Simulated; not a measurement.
# Zr2AlN3: what a guessed cell relaxes into, part 4 of 4

The task: take a trial cell of Zr2AlN3 to zero force and stress.

DFT PBE, scalar-relativistic, plane waves, PAW. Earlier steps stand in the parts before.

## (7) Changed: xc pbesol, eigensolver.kind davidson, ecutwfc left out

input.yaml

```yaml
crystal:
  lattice:
    - [1.6098425128, 0.9294430081, 8.7538871504]
    - [-1.6098425128, 0.9294430081, 8.7538871504]
    - [0.0, -1.8588860163, 8.7538871504]
  atoms:
    - { symbol: Zr, position: [0.5730639422, 0.5730639422, 0.5730639422] }
    - { symbol: Zr, position: [0.4269360578, 0.4269360578, 0.4269360578] }
    - { symbol: Al, position: [0.0, 0.0, 0.0] }
    - { symbol: "N", position: [0.7079911834, 0.7079911834, 0.7079911834] }
    - { symbol: "N", position: [0.2920088166, 0.2920088166, 0.2920088166] }
    - { symbol: "N", position: [0.5, 0.5, 0.5] }
kpoints:
  mp_grid: { grid: [12, 12, 12] }
hamiltonian:
  xc: pbesol
scf:
  occupations: { method: gaussian, width: 0.1 }
  eigensolver: { kind: davidson }
output:
  forces: true
  eigenvalues: true
  stress: true
```

The run is started by

```
$ dft run input.yaml --threads 1 --pin off --max-ram 2560MiB --backend cpu --events-out ev --progress --plain --runs-dir out
```

Output, cut to the lines that bear on the results:

```text
Warning: RAYON_NUM_THREADS=1 ignored (pool sized by the plan → 1); use --threads N
[...]
Pseudopotentials: kind: paw
Pseudopotential: Zr, paw, valence charge 12, recommended cutoff 420 eV (normal), Zr.paw
Pseudopotential: Al, paw, valence charge 3, recommended cutoff 420 eV (normal), Al.paw
Pseudopotential: N, paw, valence charge 5, recommended cutoff 420 eV (normal), N.paw
Functional definition: PBEsol
[...]
Crystal: 6 atoms, lattice volume = 78.588 Å³
[...]
  atom   3  Al     0.00000000     0.00000000     0.00000000
  atom   4  N      0.00000000    -0.00000000     0.13100830
  atom   5  N      0.00000000     0.00000000    -0.13100830
  atom   6  N     -0.00000000     0.00000000     0.00000000
[...]
--- Stress (GPa, compression-positive) ---
       -4.541530       0.000000      -0.000000
        0.000000      -4.541530       0.000000
        0.000000       0.000000      -5.304279
  P = ⅓ Tr σ = -4.7958 GPa (-47.958 kbar)
--- Band table (eV; the first three rows and the last of 189) ---
[... band rows left out ...]
[...]
```

Wall time 70 s (1 thread of Intel Xeon at 2.50GHz (Skylake/Cascade Lake), shared host); peak memory 0.53 GiB.

```
    run     ending   energy change  pressure (GPa)  gap (eV)  force (eV/Å)  cycles     time
 step 6  converged               -             0.0      0.00          0.01       -  3.4 min
variant  converged  not comparable            -4.8      0.00          0.13       9     70 s
```

A change of functional puts the total energy on another scale; the pressure goes from 0.0 to -4.8 GPa and the largest force goes from 0.01 to 0.13 eV/Å. At this fixed cell a lower pressure means that this functional prefers a smaller volume than the reference.

## (8) Summary of results

This closing draws on all 4 parts. Changes of volume or cell count from the first structure of part 1.

```
                                                              quantity                                                                        value
                                symmetry at the end (tolerance 0.05 Å)                                                   space group R-3m (No. 166)
                                                     conventional cell  a = 3.220 Å, b = 3.220 Å, c = 26.262 Å, α = 90.00°, β = 90.00°, γ = 120.00°
                                                                volume                                                                13.10 Å³/atom
energy over the elements (uncorrected; H, N, O, F and Cl as molecules)                                                                -0.65 eV/atom
                                                       gap on the mesh                                                                 none (metal)
```

In words: The space group R-3m (No. 166) is kept, and the volume per atom shrinks by 56.4 % from the first guess. A negative formation energy is needed for stability but isn't enough; other structures and compounds were not set against it here. No finished test with a distortion of lower symmetry is shown, so the end may be a saddle point. Other magnetic orders were not searched.
